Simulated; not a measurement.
# Manganese, beta-Sn type under revPBE: ground state and equation of state

The plan for manganese in the beta-Sn type structure: relax it, solve it on a dense k-mesh, then scale the cell to 7 volumes from 88 to 112 % of the relaxed one and try a fit of the equation of state. The start is antiferromagnetic (alternate layers). The k-meshes are 14×14×10 for the relaxation; 24×24×22 for the dense run; 17×17×15 for the volumes.

Method: DFT revPBE, plane waves (420 eV) with PAW, scalar-relativistic; PBE-made PAW files.

**1. The starting structure**

The structure is tetragonal, space group I4_1/amd (No. 141). Conventional cell: a = 4.488 Å, b = 4.488 Å, c = 2.450 Å, α = 90.00°, β = 90.00°, γ = 90.00°. Mn (site symmetry -4m2) is surrounded by 6 Mn at 2.33 to 2.45 Å.

Coordinates:

```xyz
2
Lattice="-2.2439 2.2439 1.2251 2.2439 -2.2439 1.2251 2.2439 2.2439 -1.2251" Properties=species:S:1:pos:R:3 pbc="T T T"
Mn    0.0000    0.0000    0.0000
Mn    0.0000    2.2439    0.6126
```

Starting moments (μB): +3, -3.

**2. Relaxing cell and atoms**

input.yaml

```yaml
crystal:
  lattice:
    - [-2.2438589898, 2.2438589898, 1.2251470084]
    - [2.2438589898, -2.2438589898, 1.2251470084]
    - [2.2438589898, 2.2438589898, -1.2251470084]
  atoms:
    - { symbol: Mn, position: [0.0, 0.0, 0.0], spin: 3.0 }
    - { symbol: Mn, position: [0.75, 0.25, 0.5], spin: -3.0 }
hamiltonian:
  xc: revpbe
  pseudopotentials:
    kind: paw
    paw:
      Mn: "pseudopotentials/Mn.paw"
basis:
  ecutwfc: 420
  fft_grid_basis: typed
kpoints:
  mp_grid: { grid: [14, 14, 10], shift: [0, 0, 0] }
magnetization:
  spin_polarized: true
scf:
  occupations: { method: fermi_dirac, width: 0.05 }
relax:
  max_steps: 60
  f_tol: 0.01
  cell: {}
output:
  write_density: true
  write_potential: true
  elf: true
  volumetric_format: npy
```

The run is started by

```
> dft run input.yaml --threads 2 --pin off --max-ram 5120MiB --backend cpu --events-out ev --progress --plain --runs-dir out
```

What it wrote:

```text
Warning: crystal.symmetry: narrowed to the stabiliser of the k-point mesh — unitary ops 8 → 2; excluded 6 operations that carry a point of the 14×14×10 mesh (shift [0, 0, 0]) off the mesh (the run samples exactly the mesh kpoints.mp_grid names, as under crystal.symmetry.detect: false, and its converged state has the mesh's symmetry, not the crystal's; ε∞, the Born charges and the force constants of a linear response (`dielectric:` by the response, `phonons.method: dfpt`) are averaged over those of the crystal's operations that the state keeps within a tolerance, where `mesh_tensors`, `unaveraged_element` or `gamma_mean_max_change_ev_ang2` stands beside them; a row that `dielectric.field_direction` solves alone is averaged likewise, with nothing beside; a Γ-centred mesh of equal divisions is mapped onto itself by every operation and keeps the whole group, as does a half-shifted one under kpoints.further_shifts: images)
Warning: RAYON_NUM_THREADS=2 ignored (pool sized by the plan → 2); use --threads N
Engine: dft, x86_64-unknown-linux-gnu
Pseudopotentials: kind: paw
Pseudopotential: Mn, paw, valence charge 15, recommended cutoff 420 eV (normal), <dir>
Functional definition: revPBE
  parameter kappa = 1.245
  parameter beta = 0.06672455060314922
  exchange = pbe_x(kappa = kappa, mu = beta*pi^2/3)
  correlation = pbe_c(beta = beta)
Crystal: 2 atoms, lattice volume = 24.674 Å³
Basis set: ecut = 420 eV, 485 PW (Γ), exchange–correlation on 48×48×48 points (8 copies of the dense FFT grid, shifted against one another)
Bands: 22, of which v1, the nominal top of the filled ones, is band 15 counted from 1 (14 counted from 0)
Symmetry: 2 space group operations
k-points: 534 of 1960 (time reversal used)
Non-local potential: Mn, projectors of the file, l = 0: 3, l = 1: 2, l = 2: 3, l = 3: 1
PAW form: soft (Blöchl's): semilocal exchange-correlation on the pseudo side does not see the compensation charge
PAW frozen core: Mn, regenerated for the run's functional, and the local potential with it (the file was generated under x = pbe(κ = 0.804, μ = 0.2195149727645171), c = pbe(β = 0.06672455060314922))
PAW one-centre angular grid: Mn, 590 points (default); XC on 64 Gauss nodes
Initial density: superposition of atomic densities (chi_scale 0.1, normalization cell)
Starting moments: Σ|m| = 6 μB on 2 of 2 sites
Initial wavefunctions: pseudopotential atomic-orbital guess
Functional: x = revpbe(κ = 1.245, μ = 0.2195149727645171), c = pbe(β = 0.06672455060314922)
SCF iter   1: F=—  HF=-7802.210795 eV  |F-HF|=—  |Δ(HF+E_count)|=         —  Δρ=5.26e-2 (↑5.26e-2 ↓5.26e-2)  dr2=1.48e0  dr2_m=1.58e-1  M=0.000 μB ∫|m|=5.257 μB  β_m=0.30  ethr=3.10e-3  ⟨swp⟩=3.7  Hψ=85093  notcnv=0
Mixer restart at iter 1: flushing history
preconditioner: auto → none  [metal: Δε(μ)=0.000 eV  Ē_g=7.053 eV  σ=0.050 eV  W_gap=0.00  n_scr=8 (ndim 8)  ℏωp=28.0 eV  f_vac=0.000  D(μ)=2.45/eV (n_scr^D=36)  sad-step TF]
SCF iter   2: F=—  HF=-7801.828428 eV  |F-HF|=—  |Δ(HF+E_count)|=   3.82e-1  Δρ=2.15e-2 (↑2.15e-2 ↓2.15e-2)  dr2=1.89e-1  dr2_m=4.35e-2  M=-0.000 μB ∫|m|=5.319 μB  β_m=0.38  ethr=3.10e-3  ⟨swp⟩=2.4  Hψ=38372  notcnv=0  defer=1468
SCF iter   3: F=—  HF=-7802.249822 eV  |F-HF|=—  |Δ(HF+E_count)|=         —  Δρ=5.84e-2 (↑5.84e-2 ↓5.84e-2)  dr2=2.39e-1  dr2_m=6.93e-1  M=0.000 μB ∫|m|=4.391 μB  β_m=1.00  ethr=6.29e-4  ⟨swp⟩=2.5  Hψ=34178  notcnv=0  defer=1468
Mixer restart at iter 3: flushing history
SCF iter   4: F=—  HF=-7803.860711 eV  |F-HF|=—  |Δ(HF+E_count)|=    1.61e0  Δρ=8.21e-2 (↑8.21e-2 ↓8.21e-2)  dr2=3.01e0  dr2_m=5.42e-1  M=0.000 μB ∫|m|=5.173 μB  β_m=0.38  ethr=1.67e-4  ⟨swp⟩=4.1  Hψ=61064  notcnv=0  defer=1468
SCF iter   5: F=—  HF=-7803.304444 eV  |F-HF|=—  |Δ(HF+E_count)|=   5.56e-1  Δρ=3.27e-2 (↑3.27e-2 ↓3.27e-2)  dr2=2.10e-1  dr2_m=1.53e-1  M=0.000 μB ∫|m|=4.267 μB  β_m=0.33  ethr=1.67e-4  ⟨swp⟩=4.5  Hψ=70373  notcnv=0  defer=730
SCF iter   6: F=—  HF=-7803.169302 eV  |F-HF|=—  |Δ(HF+E_count)|=   1.35e-1  Δρ=6.04e-3 (↑6.04e-3 ↓6.04e-3)  dr2=1.00e-2  dr2_m=5.56e-3  M=-0.000 μB ∫|m|=4.500 μB  β_m=0.67  ethr=1.67e-4  ⟨swp⟩=3.0  Hψ=55871  notcnv=0  defer=934
SCF iter   7: F=—  HF=-7803.213339 eV  |F-HF|=—  |Δ(HF+E_count)|=   4.40e-2  Δρ=3.14e-3 (↑3.13e-3 ↓3.14e-3)  dr2=5.98e-5  dr2_m=2.20e-3  M=0.000 μB ∫|m|=4.429 μB  β_m=0.62  ethr=3.34e-5  ⟨swp⟩=2.0  Hψ=37904  notcnv=0  defer=960
SCF iter   8: F=—  HF=-7803.213494 eV  |F-HF|=—  |Δ(HF+E_count)|=   1.55e-4  Δρ=2.92e-3 (↑2.92e-3 ↓2.91e-3)  dr2=7.35e-4  dr2_m=1.71e-3  M=-0.000 μB ∫|m|=4.413 μB  β_m=0.81  ethr=1.99e-7  ⟨swp⟩=2.0  Hψ=40528  notcnv=0  defer=960
SCF iter   9: F=—  HF=-7803.213067 eV  |F-HF|=—  |Δ(HF+E_count)|=   4.27e-4  Δρ=3.80e-4 (↑3.30e-4 ↓3.80e-4)  dr2=1.63e-5  dr2_m=2.05e-5  M=0.000 μB ∫|m|=4.407 μB  β_m=0.66  ethr=1.99e-7  ⟨swp⟩=2.0  Hψ=39773  notcnv=0  defer=960
SCF iter  10: F=—  HF=-7803.213070 eV  |F-HF|=—  |Δ(HF+E_count)|=   3.23e-6  Δρ=1.74e-4 (↑1.74e-4 ↓9.54e-5)  dr2=4.89e-6  dr2_m=2.49e-6  M=-0.000 μB ∫|m|=4.406 μB  β_m=0.83  ethr=5.43e-8  ⟨swp⟩=2.5  Hψ=33412  notcnv=0  defer=960
SCF iter  11: F=—  HF=-7803.213076 eV  |F-HF|=—  |Δ(HF+E_count)|=   6.56e-6  Δρ=2.34e-4 (↑1.25e-4 ↓2.34e-4)  dr2=2.74e-5  dr2_m=1.52e-6  M=0.001 μB ∫|m|=4.406 μB  β_m=0.83  ethr=1.63e-8  ⟨swp⟩=2.0  Hψ=38975  notcnv=0  defer=960
SCF iter  12: F=—  HF=-7803.213074 eV  |F-HF|=—  |Δ(HF+E_count)|=   2.33e-6  Δρ=2.87e-5 (↑2.87e-5 ↓2.02e-5)  dr2=1.58e-7  dr2_m=8.82e-8  M=-0.000 μB ∫|m|=4.406 μB  β_m=0.92  ethr=1.63e-8  ⟨swp⟩=2.2  Hψ=36053  notcnv=0  defer=960
SCF iter  13: F=—  HF=-7803.213074 eV  |F-HF|=—  |Δ(HF+E_count)|=   1.16e-7  Δρ=3.40e-6 (↑3.40e-6 ↓2.97e-6)  dr2=9.94e-9  dr2_m=5.81e-10  M=-0.000 μB ∫|m|=4.406 μB  β_m=0.78  ethr=5.26e-10  ⟨swp⟩=2.7  Hψ=40941  notcnv=0  defer=960
SCF iter  14: F=-7803.213074 eV  HF=-7803.213074 eV  |F-HF|=2.71e-8  |Δ(HF+E_count)|=  4.06e-10  Δρ=5.67e-6 (↑4.68e-6 ↓5.67e-6)  dr2=2.92e-8  dr2_m=1.85e-10  M=0.000 μB ∫|m|=4.406 μB  ethr=3.31e-11  ⟨swp⟩=5.3  Hψ=118022  notcnv=0
SCF 1 converged in 14 iterations: F = -7803.213074 eV  dr2 = 2.92e-8
relax step   1: F+E_penalty+E_count = -7803.21307420 eV  Δ(F+E_penalty+E_count) = +0.000e0 eV  max|allowed force component| = 2.671e-4 eV/Å  Δτ_max = 0.0000 Å  P = +7.923 GPa  Ω = 24.674 Å³  (14 SCF iters, dr2 threshold 1.00e-7 eV, accepted)
[... from here on, the SCF cycles and remarks between the steps are left out ...]
relax step   2: F+E_penalty+E_count = -7803.24729882 eV  Δ(F+E_penalty+E_count) = -3.422e-2 eV  max|allowed force component| = 3.098e-4 eV/Å  Δτ_max = 0.0000 Å  P = +4.572 GPa  Ω = 25.377 Å³  energy of the carried Pulay correction = -3.416e-4 eV  (9 SCF iters, dr2 threshold 2.00e-7 eV, accepted)
relax step   3: F+E_penalty+E_count = -7803.26573108 eV  Δ(F+E_penalty+E_count) = -1.843e-2 eV  max|allowed force component| = 7.317e-4 eV/Å  Δτ_max = 0.0000 Å  P = +0.620 GPa  Ω = 26.388 Å³  energy of the carried Pulay correction = -8.164e-4 eV  (9 SCF iters, dr2 threshold 2.00e-7 eV, accepted)
relax step   4: F+E_penalty+E_count = -7803.26602001 eV  Δ(F+E_penalty+E_count) = -2.889e-4 eV  max|allowed force component| = 5.951e-4 eV/Å  Δτ_max = 0.0001 Å  P = +0.086 GPa  Ω = 26.549 Å³  energy of the carried Pulay correction = -8.905e-4 eV  (7 SCF iters, dr2 threshold 2.00e-7 eV, accepted)
relax step   5: F+E_penalty+E_count = -7803.26609702 eV  Δ(F+E_penalty+E_count) = -7.701e-5 eV  max|allowed force component| = 5.714e-4 eV/Å  Δτ_max = 0.0001 Å  P = -0.013 GPa  Ω = 26.581 Å³  energy of the carried Pulay correction = -9.052e-4 eV  (7 SCF iters, dr2 threshold 1.16e-7 eV, accepted)
relax step   6: F+E_penalty+E_count = -7803.30187661 eV  Δ(F+E_penalty+E_count) = -3.578e-2 eV  max|allowed force component| = 1.303e-3 eV/Å  Δτ_max = 0.0004 Å  P = -0.983 GPa  Ω = 26.739 Å³  energy of the carried Pulay correction = -9.767e-4 eV  (8 SCF iters, dr2 threshold 1.43e-7 eV, accepted)
relax step   7: F+E_penalty+E_count = -7803.39917969 eV  Δ(F+E_penalty+E_count) = -9.730e-2 eV  max|allowed force component| = 1.421e-3 eV/Å  Δτ_max = 0.0001 Å  P = -2.157 GPa  Ω = 26.534 Å³  energy of the carried Pulay correction = -8.819e-4 eV  (8 SCF iters, dr2 threshold 2.00e-7 eV, accepted)
relax step   8: F+E_penalty+E_count = -7803.53217984 eV  Δ(F+E_penalty+E_count) = -1.330e-1 eV  max|allowed force component| = 1.575e-3 eV/Å  Δτ_max = 0.0002 Å  P = -3.493 GPa  Ω = 26.030 Å³  energy of the carried Pulay correction = -6.478e-4 eV  (8 SCF iters, dr2 threshold 2.00e-7 eV, accepted)
relax step   9: F+E_penalty+E_count = -7803.67404180 eV  Δ(F+E_penalty+E_count) = -1.419e-1 eV  max|allowed force component| = 6.126e-3 eV/Å  Δτ_max = 0.0001 Å  P = -4.246 GPa  Ω = 25.229 Å³  energy of the carried Pulay correction = -2.660e-4 eV  (10 SCF iters, dr2 threshold 2.00e-7 eV, accepted)
relax step  10: F+E_penalty+E_count = -7803.78119204 eV  Δ(F+E_penalty+E_count) = -1.072e-1 eV  max|allowed force component| = 5.541e-3 eV/Å  Δτ_max = 0.0001 Å  P = -4.694 GPa  Ω = 23.825 Å³  energy of the carried Pulay correction = +4.320e-4 eV  (13 SCF iters, dr2 threshold 2.00e-7 eV, accepted)
relax step  11: F+E_penalty+E_count = -7803.84416293 eV  Δ(F+E_penalty+E_count) = -6.297e-2 eV  max|allowed force component| = 2.442e-3 eV/Å  Δτ_max = 0.0002 Å  P = +4.142 GPa  Ω = 21.967 Å³  energy of the carried Pulay correction = +1.419e-3 eV  (13 SCF iters, dr2 threshold 2.00e-7 eV, accepted)
relax step  12: F+E_penalty+E_count = -7803.85068768 eV  Δ(F+E_penalty+E_count) = -6.525e-3 eV  max|allowed force component| = 1.374e-2 eV/Å  Δτ_max = 0.0003 Å  P = -2.742 GPa  Ω = 22.672 Å³  energy of the carried Pulay correction = +1.033e-3 eV  (13 SCF iters, dr2 threshold 2.00e-7 eV, accepted)
relax step  13: F+E_penalty+E_count = -7803.85586631 eV  Δ(F+E_penalty+E_count) = -5.179e-3 eV  max|allowed force component| = 2.595e-3 eV/Å  Δτ_max = 0.0008 Å  P = +0.187 GPa  Ω = 22.386 Å³  energy of the carried Pulay correction = +1.188e-3 eV  (9 SCF iters, dr2 threshold 2.00e-7 eV, accepted)
relax step  14: F+E_penalty+E_count = -7803.85598882 eV  Δ(F+E_penalty+E_count) = -1.225e-4 eV  max|allowed force component| = 1.284e-3 eV/Å  Δτ_max = 0.0001 Å  P = -0.048 GPa  Ω = 22.411 Å³  energy of the carried Pulay correction = +1.175e-3 eV  (9 SCF iters, dr2 threshold 2.00e-7 eV, accepted)
relax step  15: F+E_penalty+E_count = -7803.85599725 eV  Δ(F+E_penalty+E_count) = -8.426e-6 eV  max|allowed force component| = 1.851e-4 eV/Å  Δτ_max = 0.0001 Å  P = +0.009 GPa  Ω = 22.403 Å³  energy of the carried Pulay correction = +1.179e-3 eV  (6 SCF iters, dr2 threshold 4.19e-8 eV, accepted)
relax step  16: F+E_penalty+E_count = -7803.91742488 eV  Δ(F+E_penalty+E_count) = -6.143e-2 eV  max|allowed force component| = 1.765e-5 eV/Å  Δτ_max = 0.0000 Å  P = +3.494 GPa  Ω = 22.403 Å³  stress off target by 1.00e1 GPa  SCF on the basis re-selected at this cell (its energy is not comparable with the rows above)  (15 SCF iters)
relax step  17: F+E_penalty+E_count = -7803.94128150 eV  Δ(F+E_penalty+E_count) = -2.386e-2 eV  max|allowed force component| = 1.362e-3 eV/Å  Δτ_max = 0.0002 Å  P = +1.688 GPa  Ω = 22.682 Å³  energy of the carried Pulay correction = -1.385e-4 eV  (10 SCF iters, dr2 threshold 2.00e-7 eV, accepted)
relax step  18: F+E_penalty+E_count = -7803.94570104 eV  Δ(F+E_penalty+E_count) = -4.420e-3 eV  max|allowed force component| = 1.450e-3 eV/Å  Δτ_max = 0.0004 Å  P = +0.234 GPa  Ω = 22.936 Å³  energy of the carried Pulay correction = -2.596e-4 eV  (10 SCF iters, dr2 threshold 2.00e-7 eV, accepted)
relax step  19: F+E_penalty+E_count = -7803.94572208 eV  Δ(F+E_penalty+E_count) = -2.103e-5 eV  max|allowed force component| = 3.910e-4 eV/Å  Δτ_max = 0.0002 Å  P = -0.016 GPa  Ω = 22.977 Å³  energy of the carried Pulay correction = -2.781e-4 eV  (7 SCF iters, dr2 threshold 2.00e-7 eV, accepted)
relax step  20: F+E_penalty+E_count = -7803.94604698 eV  Δ(F+E_penalty+E_count) = -3.249e-4 eV  max|allowed force component| = 3.810e-4 eV/Å  Δτ_max = 0.0000 Å  P = +0.001 GPa  Ω = 22.977 Å³  stress off target by 3.48e-2 GPa  SCF on the basis re-selected at this cell (its energy is not comparable with the rows above)  (11 SCF iters)
basis re-selected at this cell: Δ(F+E_penalty+E_count) = -3.249e-4 eV, ΔP = +0.017 GPa vs the last step (what re-selecting the basis moved, of the pressure what is left beyond the Pulay correction that the steps carried, after the strain that the cell walked since its last selection, with what the two solves' SCF thresholds leave and, on support functions, any second-order correction that the steps lacked; it is no measure of the basis error at this ecutwfc). This SCF's stress stands 3.48e-2 GPa from its target on what of the cell is left free (relax.cell.stress_tol is 5.00e-2 GPa) and its largest allowed force component is 3.81e-4 eV/Å (relax.f_tol is 1.00e-2 eV/Å): within both
SCF converged after 11 iterations
Magnetization: -0.0000 μB (15.0000 up, 15.0000 down)
Absolute magnetization: 2.9287 μB (∫|ρ↑−ρ↓|, with the PAW one-centre terms)
Spin contamination: 1.0071 ħ² per cell (⟨S²⟩ above its minimum at these occupations)
Per-site moments (μB) at R_I (Å): [(1.3829040306997216, 0.9970821125529727), (-1.3829044956774716, 0.9970821125529727)]
Free energy (F): -7803.946047 eV
Harris-Foulkes:  -7803.946047 eV  (|F-HF|=9.09e-12)
Internal energy: -7803.918568 eV  (E = F + TS)
E sigma→0 (E₀):  -7803.932308 eV
Entropy (-TS):   -0.027479 eV (-13.739 meV/atom)
Fermi energy:    19.131191 eV
--- Per-component energies (eV) ---
  E_band       = -353.730632
  E_kinetic    = 613.389795
  E_local      = -3278.829287  (includes V_loc(G=0)·N_el)
  E_nonlocal   = 475.524312
  E_hartree    = 1359.739018
  E_xc         = -230.153314
  E_vxc        = -294.555049  (∫ρ·V_xc dr)
  E_paw        = -2601.700924  (= ΣΔE_a)
  E_vpaw       = -588.738386  (= ΣTr[D̂ρ^β])
  E_aug_tail   = -0.000019  (compensation charges beyond the density's cutoff)
  E_ewald      = -4141.817087
  E_core_change = -0.071063  (= ΣΔE_core)
  E_smearing   = -0.027479  (= −TS)
  E_closure    = 0.000000  (closes the sum)
  Σ components = -7803.946047   (vs F -7803.946047, Δ=0.00e0)
--- Forces (eV/Å), atoms counted from 1 ---
  atom   1  Mn    -0.00038104     0.00038104     0.00000000
  atom   2  Mn     0.00038104    -0.00038104     0.00000000
  max |Σ_I F_I| component: 7.61e-9 eV/Å
--- Stress (GPa, compression-positive) ---
        0.008011      -0.026790       0.006042
       -0.026790       0.008011       0.006042
        0.006042       0.006042      -0.013016
  P = ⅓ Tr σ = 0.0010 GPa (0.010 kbar)
--- Band table (eV; the first three rows and the last of 1068) ---
  k-point 0 ↑: bands = ["-61.0156", "-59.4546", "-29.8749", "-29.4314", "-29.3813", "-28.0431", "-28.0090", "-27.8670", "10.8163", "14.7011", "17.1330", "17.7457", "18.0090", "18.0720", "18.8061", "18.8193", "19.3556", "19.5206", "20.7230", "20.9629", "27.6043", "37.7077"]
  k-point 1 ↑: bands = ["-61.0100", "-59.4493", "-29.8640", "-29.4669", "-29.3886", "-28.0472", "-28.0449", "-27.8736", "11.1409", "14.9394", "16.9931", "17.6071", "17.7942", "18.1592", "18.7823", "18.8546", "18.9373", "19.5416", "20.7261", "22.0445", "27.5998", "36.0341"]
  k-point 2 ↑: bands = ["-60.9952", "-59.4356", "-29.8351", "-29.5593", "-29.4078", "-28.1466", "-28.0497", "-27.8906", "12.0598", "15.5489", "16.6524", "17.1236", "17.2296", "18.1563", "18.6047", "18.9748", "19.1067", "19.9885", "20.7267", "23.9056", "27.6122", "32.7909"]
  k-point 533 ↓: bands = ["-60.9565", "-59.3994", "-29.8282", "-29.7914", "-29.4523", "-28.3593", "-28.0342", "-27.9410", "14.5162", "14.6492", "16.1132", "16.6635", "18.4912", "19.7743", "19.8244", "19.8696", "20.3695", "20.6081", "21.1199", "21.3274", "27.9054", "28.0868"]
--- Relaxed structure (18 steps of the walk, 18 accepted, 2 SCFs on fresh bases) ---
  F+E_penalty+E_count = -7803.94604698 eV   max|allowed force component| = 3.810e-4 eV/Å   (the final SCF, on the basis selected at the relaxed cell)
  cell:  # Å, volume = 22.9765 Å³
    - [-2.8808605165214964, 2.883803124355788, 1.2295205563532896]
    - [2.883803124355788, -2.8808605165214964, 1.2295205563532896]
    - [1.61939030822812, 1.61939030822812, -1.224131164715257]
  atoms:
    - { symbol: Mn, position: [0.00012714721431923622, -0.00012714721431923622, 0.0] }
    - { symbol: Mn, position: [0.7498728527856808, 0.2501271472143193, 0.4999999999999999] }
```

Wall time 9.1 min (2 threads of Intel Xeon 6975P-C (Granite Rapids), shared host); peak memory 0.9 GiB.

Relaxation path:

```csv
step,energy change (meV/atom),largest force (eV/Å),pressure (GPa),volume (Å³/atom)
1,0.00,0.0003,7.92,12.337
2,-17.11,0.0003,4.57,12.689
3,-26.33,0.0007,0.62,13.194
4,-26.47,0.0006,0.09,13.275
5,-26.51,0.0006,-0.01,13.291
6,-44.40,0.0013,-0.98,13.370
7,-93.05,0.0014,-2.16,13.267
8,-159.55,0.0016,-3.49,13.015
9,-230.48,0.0061,-4.25,12.615
10,-284.06,0.0055,-4.69,11.913
11,-315.54,0.0024,4.14,10.984
12,-318.81,0.0137,-2.74,11.336
13,-321.40,0.0026,0.19,11.193
14,-321.46,0.0013,-0.05,11.206
15,-321.46,0.0002,0.01,11.202
16,-352.18,0.0000,3.49,11.202
17,-364.10,0.0014,1.69,11.341
18,-366.31,0.0014,0.23,11.468
19,-366.32,0.0004,-0.02,11.488
20,-366.49,0.0004,0.00,11.488
```

Steps that repeat a cell are solved on a basis chosen anew, so their changes of energy are no gain of the relaxation.

The cell of the run, before and after:

|  | before | after | change |
| --- | --- | --- | --- |
| a (Å) | 3.402 | 4.258 | +25.2 % |
| b (Å) | 3.402 | 4.258 | +25.2 % |
| c (Å) | 3.402 | 2.597 | -23.7 % |
| α (°) | 97.45 | 97.80 | +0.4 % |
| β (°) | 97.45 | 97.80 | +0.4 % |
| γ (°) | 137.78 | 146.43 | +6.3 % |
| volume (Å³/atom) | 12.337 | 11.488 | -6.9 % |
| shortest distance (Å) | 2.326 | 2.417 | +3.9 % |
| space group (spins left aside) | I4_1/amd | C2/c | changed |

[end of part 1 of 2]
